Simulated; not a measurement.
# Pd3ICl: what a guessed cell relaxes into

Where does this trial cell of Pd3ICl go when cell and atoms are let free?

Program: an electronic-structure code. Level of theory: DFT PBE, scalar-relativistic, plane waves, PAW. These are calculated values, not measurements.

2 further runs of the same task are left out: 1 that didn't finish, 1 set aside as unsound or not needed.

## (1) The starting structure

The structure is cubic, space group Pm-3m (No. 221). Conventional cell: a = 4.583 Å, b = 4.583 Å, c = 4.583 Å, α = 90.00°, β = 90.00°, γ = 90.00°. Pd (site symmetry 4/mmm) has 2 I at 2.29 Å and 8 Pd at 3.24 Å and 4 Cl at 3.24 Å as nearest neighbours. I (site symmetry m-3m) has 6 Pd at 2.29 Å as nearest neighbours. Around Cl (site symmetry m-3m) lie 12 Pd at 3.24 Å.

As a file:

```
CELL_PARAMETERS angstrom
4.58324 0.00000 0.00000
0.00000 4.58324 0.00000
0.00000 0.00000 4.58324
ATOMIC_POSITIONS crystal
Pd 0.50000 0.50000 0.00000
Pd 0.00000 0.50000 0.50000
Pd 0.50000 0.00000 0.50000
I 0.50000 0.50000 0.50000
Cl 0.00000 0.00000 0.00000
```

A structure generator made this guess: species swapped into a database cell of NdCoO3 (Pm-3m, No. 221), with Cl on the Nd sites, I on the Co sites and Pd on the O sites. Lengths come from tabulated atomic sizes and are only a guess.

## (2) Probe: one point on a coarse mesh

input.yaml

```yaml
crystal:
  lattice:
    - [4.58323717, 0.0, 0.0]
    - [0.0, 4.58323717, 0.0]
    - [0.0, 0.0, 4.58323717]
  atoms:
    - { symbol: Pd, position: [0.5, 0.5, 0.0] }
    - { symbol: Pd, position: [0.0, 0.5, 0.5] }
    - { symbol: Pd, position: [0.5, 0.0, 0.5] }
    - { symbol: I, position: [0.5, 0.5, 0.5] }
    - { symbol: Cl, position: [0.0, 0.0, 0.0] }
basis:
  ecutwfc: 420
kpoints:
  mp_grid: { grid: [4, 4, 4] }
hamiltonian:
  xc: pbe
scf:
  occupations: { method: gaussian, width: 0.1 }
  lower_state_search: "off"
output:
  forces: true
  stress: true
  eigenvalues: true
```

Command:

```bash
dft run input.yaml --threads 1 --pin off --max-ram 2048MiB --backend cpu --events-out ev --progress --plain --runs-dir out
```

What it wrote, cut to the lines that bear on the results:

```text
[...]
SCF converged after 7 iterations
Free energy (F): -29505.588858 eV
[...]
E sigma→0 (E₀):  -29505.577856 eV
Entropy (-TS):   -0.022003 eV (-4.401 meV/atom)
Fermi energy:    13.595177 eV
[...]
--- Forces (eV/Å), atoms counted from 1 ---
  atom   1  Pd     0.00000000    -0.00000000     0.00000000
  atom   2  Pd     0.00000000     0.00000000     0.00000000
  atom   3  Pd     0.00000000    -0.00000000    -0.00000000
  atom   4  I      0.00000000     0.00000000     0.00000000
  atom   5  Cl    -0.00000000    -0.00000000    -0.00000000
[...]
--- Stress (GPa, compression-positive) ---
       35.104429       0.000000       0.000000
        0.000000      35.104429       0.000000
        0.000000       0.000000      35.104429
  P = ⅓ Tr σ = 35.1044 GPa (351.044 kbar)
--- Band table (eV; the first three rows and the last of 10) ---
[...]
```

Run time: 3.3 s. Hardware: 1 thread of Arm Neoverse V1, shared host; peak memory 0.35 GiB.

From the probe: pressure 35.1 GPa, largest force 0.00 eV/Å, gap on this mesh none (metal). A cheap, loose relaxation comes first.

## (3) Spin check on a coarse mesh

input.yaml, as its differences from that of step 2:

```diff
@@ -6,5 +6,5 @@
   atoms:
-    - { symbol: Pd, position: [0.5, 0.5, 0.0] }
-    - { symbol: Pd, position: [0.0, 0.5, 0.5] }
-    - { symbol: Pd, position: [0.5, 0.0, 0.5] }
+    - { symbol: Pd, position: [0.5, 0.5, 0.0], spin: 1.0 }
+    - { symbol: Pd, position: [0.0, 0.5, 0.5], spin: 1.0 }
+    - { symbol: Pd, position: [0.5, 0.0, 0.5], spin: 1.0 }
     - { symbol: I, position: [0.5, 0.5, 0.5] }
@@ -24 +24,4 @@
   eigenvalues: true
+  populations: true
+magnetization:
+  spin_polarized: true
```

Command:

```bash
dft run input.yaml --threads 1 --pin off --max-ram 2048MiB --backend cpu --events-out ev --progress --plain --runs-dir out
```

What it wrote, cut to the lines that bear on the results:

```text
[...]
SCF converged after 15 iterations
Magnetization: -0.0000 μB (39.0000 up, 39.0000 down)
Absolute magnetization: 0.0000 μB (∫|ρ↑−ρ↓|, with the PAW one-centre terms)
Spin contamination: 0.0000 ħ² per cell (⟨S²⟩ above its minimum at these occupations)
[...]
        0.000000      35.104314       0.000000
        0.000000       0.000000      35.104314
  P = ⅓ Tr σ = 35.1043 GPa (351.043 kbar)
--- Band table (eV; the first three rows and the last of 20) ---
[...]
--- Löwdin populations: 5 sites ---
  site symbol       q [e]    m [muB]
     0     Pd     17.4977     0.0000
     1     Pd     17.4977     0.0000
     2     Pd     17.4977     0.0000
     3      I     17.0946     0.0000
     4     Cl      7.6490    -0.0000
  spilling = 0.009785 (of n_electrons = 78.000000)
```

Wall time 10 s (1 thread of Arm Neoverse V1, shared host); peak memory 0.38 GiB.

Per atom:

```
atom  Löwdin electrons
 Pd1             17.50
 Pd2             17.50
 Pd3             17.50
  I4             17.09
 Cl5              7.65
```

The Löwdin counts miss 0.76 of the 78 electrons, which the atomic orbitals do not span, so they are no charges.

The same cell is solved with trial moments on Pd. The largest site moment that stays is 0.00 μB and the cell's total 0.00 μB. The workflow keeps spin only above 0.25 μB on a site, so the next run goes without spin.

[end of part 1 of 3]
